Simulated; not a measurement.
# Cu3Se: one candidate structure, part 2 of 2

Aim: relax Cu3Se from this start, Cu3Au (L1_2) type (Pm-3m, No. 221), and see where it ends.

DFT PBE, scalar-relativistic, plane waves, PAW.

## Step 4: Full relaxation

File input.yaml:

```yaml
crystal:
  lattice:
    - [3.8086439523, 0.0, 0.0]
    - [0.0, 3.8086439523, 0.0]
    - [0.0, 0.0, 3.8086439523]
  atoms:
    - { symbol: Cu, position: [0.0, 0.5, 0.5] }
    - { symbol: Cu, position: [0.5, 0.0, 0.5] }
    - { symbol: Cu, position: [0.5, 0.5, 0.0] }
    - { symbol: Se, position: [0.0, 0.0, 0.0] }
basis:
  ecutwfc: 420
kpoints:
  mp_grid: { grid: [12, 12, 12] }
hamiltonian:
  xc: pbe
scf:
  occupations: { method: gaussian, width: 0.1 }
output:
  forces: true
  stress: true
  eigenvalues: true
relax:
  adjacent_minimum: "off"
  f_tol: 0.01
  max_steps: 80
  cell: { stress_tol: 0.05 }
```

Run with:

```bash
> dft run input.yaml --threads 1 --pin off --max-ram 2560MiB --backend cpu --events-out ev --progress --plain --runs-dir out
```

The program printed (excerpt; [...] marks lines left out):

```text
Warning: RAYON_NUM_THREADS=1 ignored (pool sized by the plan → 1); use --threads N
[...]
Pseudopotentials: kind: paw
Pseudopotential: Cu, paw, valence charge 19, recommended cutoff 420 eV (normal), Cu.paw
Pseudopotential: Se, paw, valence charge 16, recommended cutoff 420 eV (normal), Se.paw
Functional definition: PBE
[...]
Crystal: 4 atoms, lattice volume = 55.247 Å³
Basis set: ecut = 420 eV, 1045 PW (Γ), exchange–correlation on 54×54×54 points (8 copies of the dense FFT grid, shifted against one another)
Bands: 44, of which v1, the nominal top of the filled ones, is band 37 counted from 1 (36 counted from 0)
Symmetry: 48 space group operations
Space group: Pm-3m (ITA 221), of the structure as read, at distance tolerance 3.8e-5 Å
k-points: 84 of 1728
[...]
SCF iter   1: F=—  HF=-25344.240035 eV  |F-HF|=—  |Δ(HF+E_count)|=         —  Δρ=5.23e-3  dr2=1.91e-2  ethr=1.77e-3  ⟨swp⟩=6.2  Hψ=12371  notcnv=0  defer=12
[...]
  atom   4  Se     0.00000000     0.00000000     0.00000000
[...]
--- Stress (GPa, compression-positive) ---
       -0.044561      -0.000000       0.000000
       -0.000000      -0.044561       0.000000
        0.000000       0.000000      -0.044561
  P = ⅓ Tr σ = -0.0446 GPa (-0.446 kbar)
--- Band table (eV; the first three rows and the last of 84) ---
[...]
--- Relaxed structure (2 steps of the walk, 2 accepted, 1 SCFs on fresh bases) ---
  F+E_penalty+E_count = -25344.23474592 eV   max|allowed force component| = 5.785e-30 eV/Å   (the final SCF, on the basis selected at the relaxed cell)
  cell:  # Å, volume = 55.1753 Å³
    - [3.806988804809759, 0.0, 0.0]
    - [1.6049416203226965e-35, 3.806988804809759, 1.8055593228630336e-35]
    - [0.0, 1.8055593228630336e-35, 3.806988804809759]
  atoms:
    - { symbol: Cu, position: [1.3168578177226698e-37, 0.5, 0.5] }
    - { symbol: Cu, position: [0.5, 4.113673656208384e-38, 0.5] }
    - { symbol: Cu, position: [0.5, 0.5, 4.1151806803833557e-38] }
    - { symbol: Se, position: [1.3168578177226709e-37, -8.241412871382956e-39, -8.230361360766692e-39] }
```

It took 45 s on 1 thread of Arm Neoverse V1, shared host; peak memory 0.44 GiB.

Step by step:

| step | energy from step 1 (eV/cell) | largest force component (eV/Å) | pressure (GPa) | volume (Å³) |
| --- | --- | --- | --- | --- |
| 1 | 0.0000 | 0.0000 | -0.18 | 55.25 |
| 2 | -0.0001 | 0.0000 | -0.05 | 55.18 |
| 3 | -0.0001 | 0.0000 | -0.04 | 55.18 |

Step 1 is the start. Step 3 repeats the geometry before it on a plane-wave basis chosen anew for that cell, so its energy need not be comparable with the rows above.

|  | before | after | change |
| --- | --- | --- | --- |
| a (Å) | 3.809 | 3.807 | 0.0 % |
| b (Å) | 3.809 | 3.807 | 0.0 % |
| c (Å) | 3.809 | 3.807 | 0.0 % |
| volume (Å³/atom) | 13.81 | 13.79 | -0.1 % |
| shortest distance (Å) | 2.693 | 2.692 | 0.0 % |
| space group (0.01 Å) | Pm-3m | Pm-3m | same |

The run keeps the 48 symmetry operations of the start, so it could not have lowered the symmetry.

## Step 5: Changing settings: dispersion d4, occupations.method tetrahedron, width left out

File input.yaml:

```yaml
crystal:
  lattice:
    - [3.8069888048, 0.0, 0.0]
    - [0.0, 3.8069888048, 0.0]
    - [0.0, 0.0, 3.8069888048]
  atoms:
    - { symbol: Cu, position: [0.0, 0.5, 0.5] }
    - { symbol: Cu, position: [0.5, 0.0, 0.5] }
    - { symbol: Cu, position: [0.5, 0.5, 0.0] }
    - { symbol: Se, position: [0.0, 0.0, 0.0] }
basis:
  ecutwfc: 420
kpoints:
  mp_grid: { grid: [12, 12, 12] }
hamiltonian:
  xc: pbe
  dispersion: d4
scf:
  occupations: { method: tetrahedron }
output:
  forces: true
  eigenvalues: true
  stress: true
```

Run with:

```bash
> dft run input.yaml --threads 1 --pin off --max-ram 2560MiB --backend cpu --events-out ev --progress --plain --runs-dir out
```

The program printed (excerpt; [...] marks lines left out):

```text
Warning: output.forces, output.stress, relax.cell or npt_langevin: where a Kohn–Sham band that disperses or a degenerate level is filled in part under the method tetrahedron, the forces or the stress that this run publishes need not agree with its energy (scf.occupations.method in the [...]
Warning: RAYON_NUM_THREADS=1 ignored (pool sized by the plan → 1); use --threads N
[...]
[... 4 set-up lines as earlier in the session ...]
[...]
Crystal: 4 atoms, lattice volume = 55.175 Å³
Basis set: ecut = 420 eV, 1045 PW (Γ), exchange–correlation on 54×54×54 points (8 copies of the dense FFT grid, shifted against one another)
Bands: 44, of which v1, the nominal top of the filled ones, is band 37 counted from 1 (36 counted from 0)
[... 2 set-up lines as earlier in the session ...]
k-points: 84 of 1728
[...]
SCF iter   8: F=-25346.325243 eV  HF=-25346.325243 eV  |F-HF|=1.82e-8  |Δ(HF+E_count)|=   2.88e-7  Δρ=7.06e-6  dr2=3.85e-8  ethr=1.37e-10  ⟨swp⟩=5.8  Hψ=17148  notcnv=0
[...]
SCF converged after 8 iterations
Stability not checked: this state was not tested for a lower state beside it, because cold or Methfessel-Paxton smearing, or corrected tetrahedra, fill the levels in a way that the test cannot read (fill_not_monotonic; see scf.lower_state_search)
Free energy (F): -25346.325243 eV
[...]
E sigma→0 (E₀):  -25346.325243 eV
Entropy (-TS):   0.000011 eV (0.003 meV/atom)
Fermi energy:    15.440537 eV
[...]
--- Forces (eV/Å), atoms counted from 1 ---
  atom   1  Cu     0.00000000     0.00000000     0.00000000
  atom   2  Cu     0.00000000    -0.00000000    -0.00000000
  atom   3  Cu     0.00000000    -0.00000000     0.00000000
  atom   4  Se    -0.00000000    -0.00000000    -0.00000000
[...]
--- Stress (GPa, compression-positive) ---
       -5.565416      -0.000000      -0.000000
       -0.000000      -5.565416       0.000000
       -0.000000       0.000000      -5.565416
  P = ⅓ Tr σ = -5.5654 GPa (-55.654 kbar)
--- Band table (eV; the first three rows and the last of 84) ---
[...]
```

Run time: 14 s. Hardware: 1 thread of Arm Neoverse V1, shared host; peak memory 0.42 GiB.

| run | ending | energy change | pressure (GPa) | gap (eV) | force (eV/Å) | cycles | time |
| --- | --- | --- | --- | --- | --- | --- | --- |
| step 4 | converged | 0 | 0.0 | 0.00 | 0.00 | - | 45 s |
| variant | converged | -523.4 meV/atom (σ→0) (offset of the dispersion model) | -5.6 | 0.00 | 0.00 | 8 | 14 s |

Changing the dispersion term and smearing moves the energy by -523.4 meV/atom (σ→0 values), and the pressure goes from 0.0 to -5.6 GPa.

## Step 6: Results

The summary covers parts 1 to 2. Changes of volume or cell count from the first structure of part 1.

Formation energies count from the elements, computed with the same settings in runs not shown here.

```
                          quantity                                                                      value
                              cell  a = 3.807 Å, b = 3.807 Å, c = 3.807 Å, α = 90.00°, β = 90.00°, γ = 90.00°
                       space group                                                            Pm-3m (No. 221)
                            volume                                                              13.79 Å³/atom
                   gap on the mesh                                                               none (metal)
formation energy from the elements                                                             +0.093 eV/atom
```

**Reading.** The space group stayed Pm-3m, and from the first guess the volume went from 15.75 to 13.79 Å³/atom. The formation energy of +0.09 eV/atom is positive, so the elements lie lower than this structure; another structure of the compound can lie lower. A spin-polarised run here lost its starting moments, which speaks against magnetism, though one start doesn't rule it out.
